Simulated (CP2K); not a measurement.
# CH3BOS (SMILES BSC=O), step by step

Aim: a structure relaxation (GFN2-xTB), then the harmonic vibrations of CH3BOS. 

The results are computed with CP2K 2026.2.

2 further runs of the same task are left out: 2 set aside as unsound or not needed.

**1. The system as given**

CH3BOS: 7 atoms, total charge 0, spin state singlet. SMILES: `BSC=O`. The coordinates come from a GFN2-xTB relaxation. This is one conformer, not always the lowest. The run starts from this shape.

Bond lengths: B1–S2 1.767 Å, S2–C3 1.787 Å, C3–O4 1.188 Å, B1–H5 1.164 Å, B1–H6 1.164 Å, C3–H7 1.097 Å. Angles: B1–S2–C3 104.0°, S2–C3–O4 125.4°, S2–B1–H5 119.0°, S2–B1–H6 116.8°, S2–C3–H7 109.5°, O4–C3–H7 125.1°, H5–B1–H6 124.1°.

**2. A structure relaxation at GFN2-xTB (run 1)**

run.inp reads:

```
&GLOBAL
   PROJECT_NAME run
   RUN_TYPE GEO_OPT
   PRINT_LEVEL LOW
&END GLOBAL

&MOTION
   &GEO_OPT
      OPTIMIZER LBFGS
      MAX_ITER 100
      MAX_FORCE 1.0E-04
      RMS_FORCE 6.7E-05
   &END GEO_OPT
   &PRINT
      &TRAJECTORY
         &EACH
            GEO_OPT 1
         &END EACH
      &END TRAJECTORY
      &FORCES ON
         &EACH
            GEO_OPT 1
         &END EACH
      &END FORCES
      &RESTART OFF
      &END RESTART
      &RESTART_HISTORY OFF
      &END RESTART_HISTORY
   &END PRINT
&END MOTION

&FORCE_EVAL
   METHOD Quickstep
   &DFT
      ! Quickstep
      &QS
         METHOD XTB
         EPS_DEFAULT 1.0E-10
         &XTB
            GFN_TYPE TBLITE
            &TBLITE
               METHOD GFN2
            &END TBLITE
            CHECK_ATOMIC_CHARGES F
         &END XTB
      &END QS
      &POISSON
         PERIODIC NONE
         POISSON_SOLVER ANALYTIC
      &END POISSON
      &SCF
         SCF_GUESS ATOMIC
         EPS_SCF 1.0E-07
         MAX_SCF 150
         ADDED_MOS 8
         &DIAGONALIZATION
            ALGORITHM STANDARD
         &END DIAGONALIZATION
         &MIXING
            METHOD DIRECT_P_MIXING
            ALPHA 0.4
         &END MIXING
         &SMEAR ON
            METHOD FERMI_DIRAC
            ELECTRONIC_TEMPERATURE [K] 300
         &END SMEAR
      &END SCF
      &PRINT
         &MOMENTS
            PERIODIC F
            REFERENCE COM
            MAX_MOMENT 1
         &END MOMENTS
         &MULLIKEN OFF
         &END MULLIKEN
         &HIRSHFELD OFF
         &END HIRSHFELD
      &END PRINT
   &END DFT
   &SUBSYS
      &CELL
         ABC 14.4 13.2 16.5
         PERIODIC NONE
      &END CELL
      &COORD
         UNIT bohr
         B      0.5170291    -0.6488186    -2.5111248
         S     -2.0471781     0.0941840    -0.5051994
         C     -0.6013486     0.6528248     2.4958180
         O      1.5970264     0.5107174     2.9275448
         H      2.5545318    -0.6561885    -1.6816862
         H      0.0377567    -1.1025229    -4.6097223
         H     -2.0578173     1.1497850     3.8843887
      &END COORD
      &TOPOLOGY
         &CENTER_COORDINATES
         &END CENTER_COORDINATES
      &END TOPOLOGY
   &END SUBSYS
&END FORCE_EVAL
```

The run is started by

```
$ OMP_NUM_THREADS=1 cp2k.psmp run.inp > run.out
```

Log:

```text
CP2K| version string:                                       CP2K version 2026.2
 CP2K| Input file name                                                   run.inp

 GLOBAL| Basis set file name                                           BASIS_SET
 GLOBAL| Potential file name                                           POTENTIAL
 GLOBAL| Coordinate file name                                      __STD_INPUT__
 GLOBAL| Method name                                                        CP2K
 GLOBAL| Project name                                                        run
 GLOBAL| Run type                                                        GEO_OPT
 GLOBAL| FFT library                                                       FFTW3
 GLOBAL| Diagonalization library                                       ScaLAPACK
 GLOBAL| Global print level                                                  LOW
 GLOBAL| Total number of message passing processes                             1
 GLOBAL| Number of threads for this process                                    1
 GLOBAL| CPU model name                                                  UNKNOWN

 GENERATE|  Preliminary Number of Bonds generated:                             0
 GENERATE|  Achieved consistency in connectivity generation.

                  #####   #####        #     #   #     #       #
                 #     # #     #      #    ##### #     #   # #####  ####
                 #     # #           #       #   ###   #       #   #    #
                 #     #  #####     #        #   #  #  #   #   #   ######
                 #   # #       #   #         #   #   # #   #   #   #
                 #    #  #     #  #          #   #  #  # # #   #    #   #
                  #### #  #####  #           #   ###   ##  #   #     ###

                                   GFN2-xTB
                                 Version 0.0

 TOTAL NUMBERS AND MAXIMUM NUMBERS

  Total number of            - Atomic kinds:                                   5
                             - Atoms:                                          7
                             - Shell sets:                                    12
                             - Shells:                                        12
                             - Primitive Cartesian functions:                 44
                             - Cartesian basis functions:                     25
                             - Spherical basis functions:                     24

  Maximum angular momentum of the orbital basis functions:                     2

 SCF PARAMETERS         Density guess:                                    ATOMIC
                        --------------------------------------------------------
                        max_scf:                                             150
                        max_scf_history:                                       0
                        max_diis:                                              4
                        --------------------------------------------------------
                        eps_scf:                                        1.00E-07
                        eps_scf_history:                                0.00E+00
                        eps_diis:                                       1.00E-01
                        eps_eigval:                                     1.00E-05
                        --------------------------------------------------------
                        level_shift [a.u.]:                             0.000000
                        added MOs                                        13    0
                        --------------------------------------------------------
                        Mixing method:                           DIRECT_P_MIXING
                        --------------------------------------------------------
                        Smear method:                                FERMI_DIRAC
                        Electronic temperature [K]:                        300.0
                        Electronic temperature [a.u.]:                  9.50E-04
                        Accuracy threshold:                             1.00E-10
                        --------------------------------------------------------
                        No outer SCF

 *******************************************************************************
 ***                     STARTING GEOMETRY OPTIMIZATION                      ***
 ***                                 L-BFGS                                  ***
 *******************************************************************************

 L-BFGS| RUNNING THE L-BFGS-B CODE
 L-BFGS| Machine precision = 2.220D-16

 L-BFGS| N =           21    M =            5
 L-BFGS| This problem is unconstrained.

 L-BFGS| At X0         0 variables are exactly at the bounds

 --------------------------
 OPTIMIZATION STEP:      1
 --------------------------

 Extrapolation method: initial_guess

 Number of electrons:                                                         22
 Number of occupied orbitals:                                                 11
 Number of molecular orbitals:                                                24

 Number of orbital functions:                                                 24
 Number of independent orbital functions:                                     24

 SCF WAVEFUNCTION OPTIMIZATION

[... 26 lines left out ...]
  Core Hamiltonian energy:                                    -12.35350539493536
[... 2 lines left out ...]
  Self-consistent dispersion energy:                           -0.00358086219405
[... 3 lines left out ...]
  Fermi energy:                                                -0.33579367490055
[... 4 lines left out ...]
 TB_DIPOLE| Dipole type                                             non-periodic
[... 2 lines left out ...]
 TB_DIPOLE| Moment [Debye]         -1.08107939      -0.02160133      -0.62260995
[... 36 lines left out ...]
  *** SCF run converged in    16 steps ***
[... 3 lines left out ...]
  Electrostatic energy:                                         0.22542693922575
[... 3 lines left out ...]
  Electronic entropic energy:                                  -0.00000000000000
[... 3 lines left out ...]
  Total energy (extrapolated to T->0):                         -6.11634000732688
[... 3 lines left out ...]
 TB_DIPOLE| Moment [a.u.]           2.89091285       0.27531509       1.83636127
[... 16 lines left out ...]
  Step     Update method      Time    Convergence         Total energy    Change
[... 22 lines left out ...]
  Repulsive potential energy:                                   0.18312050700368
[... 2 lines left out ...]
  Non-self consistent dispersion energy:                        0.00000018950345
[... 4 lines left out ...]
  Total energy:                                               -12.16810541349998
[... 3 lines left out ...]
 TB_DIPOLE| Ref. Point [Bohr]      12.79218708      12.60091228      16.36299301
[... 2 lines left out ...]
 TB_DIPOLE| Derivative [a.u.]       0.00000000       0.00000000       0.00000000
[... 33 lines left out ...]
  Core Hamiltonian energy:                                    -12.35359130964685
[... 2 lines left out ...]
  Self-consistent dispersion energy:                           -0.00358096128571
[... 3 lines left out ...]
  Fermi energy:                                                -0.33573337221017
[... 4 lines left out ...]
 TB_DIPOLE| Dipole type                                             non-periodic
[... 2 lines left out ...]
 TB_DIPOLE| Moment [Debye]         -1.07874946      -0.02130853      -0.62055719
[... 15 lines left out ...]
 OPT| Convergence limit for maximum step size                       0.0030000000
[... 4 lines left out ...]
 OPT| RMS step size is converged                                             YES
[... 6 lines left out ...]
 OPT| Convergence limit for RMS gradient                            0.0000670000
[... 30 lines left out ...]
  *** SCF run converged in     8 steps ***
[... 3 lines left out ...]
  Electrostatic energy:                                         0.04280121549117
[... 3 lines left out ...]
  Electronic entropic energy:                                  -0.00000000000000
[... 3 lines left out ...]
  Total energy (extrapolated to T->0):                        -12.20946448967888
[... 3 lines left out ...]
 TB_DIPOLE| Moment [a.u.]          -0.42428286      -0.00834043      -0.24401931
[... 10 lines left out ...]
 OPT| Total energy [hartree]                                      -12.2094644897
[... 9 lines left out ...]
 OPT| Convergence limit for RMS step size                           0.0015000000
[... 4 lines left out ...]
 OPT| Maximum gradient is converged                                           NO
[... 22 lines left out ...]
  Step     Update method      Time    Convergence         Total energy    Change
[... 13 lines left out ...]
  Repulsive potential energy:                                   0.10494707681055
[... 2 lines left out ...]
  Non-self consistent dispersion energy:                        0.00000023282293
[... 1 line left out ...]
  Electronic entropic energy:                                  -0.00000000000000
  Fermi energy:                                                -0.33572018197161

  Total energy:                                               -12.20946458057297
  Total energy (extrapolated to T->0):                        -12.20946458057297

 TB_DIPOLE| Dipole type                                             non-periodic
 TB_DIPOLE| Ref. Point [Bohr]      12.80038271      12.60281546      16.37274052
 TB_DIPOLE| Moment [a.u.]          -0.42403338      -0.00814993      -0.24369440
 TB_DIPOLE| Moment [Debye]         -1.07778524      -0.02071505      -0.61940931
 TB_DIPOLE| Derivative [a.u.]       0.00000000       0.00000000       0.00000000

 ENERGY| Total FORCE_EVAL ( QS ) energy [hartree]            -12.209464580572966

 L-BFGS| At iterate    3    f= -1.22095D+01    |proj g|=  7.78455D-05

 OPT| **************************************************************************
 OPT| Step number                                                              3
 OPT| Optimization method                                                  LBFGS
 OPT| Total energy [hartree]                                      -12.2094645806
 OPT| Effective energy change [hartree]                            -0.0000000909
 OPT| Decrease in energy                                                     YES
 OPT| Used time [s]                                                        0.020
 OPT|
 OPT| Maximum step size                                             0.0005031916
 OPT| Convergence limit for maximum step size                       0.0030000000
 OPT| Maximum step size is converged                                         YES
 OPT|
 OPT| RMS step size                                                 0.0001777757
 OPT| Convergence limit for RMS step size                           0.0015000000
 OPT| RMS step size is converged                                             YES
 OPT|
 OPT| Maximum gradient                                              0.0000778455
 OPT| Convergence limit for maximum gradient                        0.0001000000
 OPT| Maximum gradient is converged                                          YES
 OPT|
 OPT| RMS gradient                                                  0.0000300078
 OPT| Convergence limit for RMS gradient                            0.0000670000
 OPT| RMS gradient is converged                                              YES
 OPT| **************************************************************************
 OPT| Estimated peak process memory after this step [MiB]                    140

 *******************************************************************************
 ***                    GEOMETRY OPTIMIZATION COMPLETED                      ***
 *******************************************************************************

 write_final_structure: Optimization converged, writing XYZ file gladly:
  run-FINAL-1_3.xyz

 write_final_structure: Optimization converged, writing CIF file gladly:
  run-FINAL-1_3.cif

 write_final_structure: Done!

                    Reevaluating energy at the minimum

 Extrapolation method: ASPC

 Number of electrons:                                                         22
 Number of occupied orbitals:                                                 11
 Number of molecular orbitals:                                                24

 Number of orbital functions:                                                 24
 Number of independent orbital functions:                                     24

 SCF WAVEFUNCTION OPTIMIZATION

  Step     Update method      Time    Convergence         Total energy    Change
  ------------------------------------------------------------------------------
     1 TBLite/Diag 0.40E+00    0.0     0.00000008       -12.2094645806 -1.22E+01

  *** SCF run converged in     1 steps ***

  Core Hamiltonian energy:                                    -12.35362866884908
  Repulsive potential energy:                                   0.10494707681055
  Electrostatic energy:                                         0.04279767799691
  Self-consistent dispersion energy:                           -0.00358089935428
  Non-self consistent dispersion energy:                        0.00000023282293
  Correction for halogen bonding:                               0.00000000000000
  Electronic entropic energy:                                  -0.00000000000000
  Fermi energy:                                                -0.33572017554901

  Total energy:                                               -12.20946458057297
  Total energy (extrapolated to T->0):                        -12.20946458057297

 TB_DIPOLE| Dipole type                                             non-periodic
 TB_DIPOLE| Ref. Point [Bohr]      12.80038271      12.60281546      16.37274052
 TB_DIPOLE| Moment [a.u.]          -0.42403317      -0.00815002      -0.24369469
 TB_DIPOLE| Moment [Debye]         -1.07778472      -0.02071528      -0.61941005
 TB_DIPOLE| Derivative [a.u.]       0.00000000       0.00000000       0.00000000

 ENERGY| Total FORCE_EVAL ( QS ) energy [hartree]            -12.209464580572968

 MEMORY| Estimated peak process memory [MiB]                                 140

 -------------------------------------------------------------------------------
 -                                                                             -
 -                                T I M I N G                                  -
 -                                                                             -
 -------------------------------------------------------------------------------
 SUBROUTINE                       CALLS  ASD         SELF TIME        TOTAL TIME
                                MAXIMUM       AVERAGE  MAXIMUM  AVERAGE  MAXIMUM
 CP2K                                 1  1.0    0.003    0.003    0.183    0.183
 cp_geo_opt                           1  2.0    0.000    0.000    0.176    0.176
 geoopt_lbfgs                         1  3.0    0.000    0.000    0.176    0.176
 cp_eval_at                           7  4.9    0.001    0.001    0.174    0.174
 cp_opt_gopt_step                     3  4.0    0.001    0.001    0.169    0.169
 qs_forces                            6  6.0    0.000    0.000    0.166    0.166
 qs_energies                          7  6.7    0.000    0.000    0.160    0.160
 scf_env_do_scf                       7  7.7    0.000    0.000    0.131    0.131
 scf_env_do_scf_inner_loop           85  9.0    0.013    0.013    0.130    0.130
 qs_scf_new_mos                      85 10.0    0.001    0.001    0.088    0.088
 cp_dbcsr_plus_fm_fm_t               98 11.8    0.001    0.001    0.056    0.056
 calculate_dm_sparse                 92 11.0    0.000    0.000    0.053    0.053
 dbcsr_multiply_generic             118 12.9    0.003    0.003    0.047    0.047
 make_m2s                           236 13.9    0.002    0.002    0.023    0.023
 rebuild_ks_matrix                   91 10.8    0.000    0.000    0.022    0.022
 -------------------------------------------------------------------------------

 -------------------------------------------------------------------------------
```

It took 0.42 s on 1 thread of Arm Neoverse V1, shared host.

Step by step:

```csv
step,energy from the first frame kept (eV),largest force (eV/Å)
1,0.0000,0.0071
2,0.0000,0.0068
3,0.0000,0.0049
4,0.0000,0.0049
```

[end of part 1 of 2]
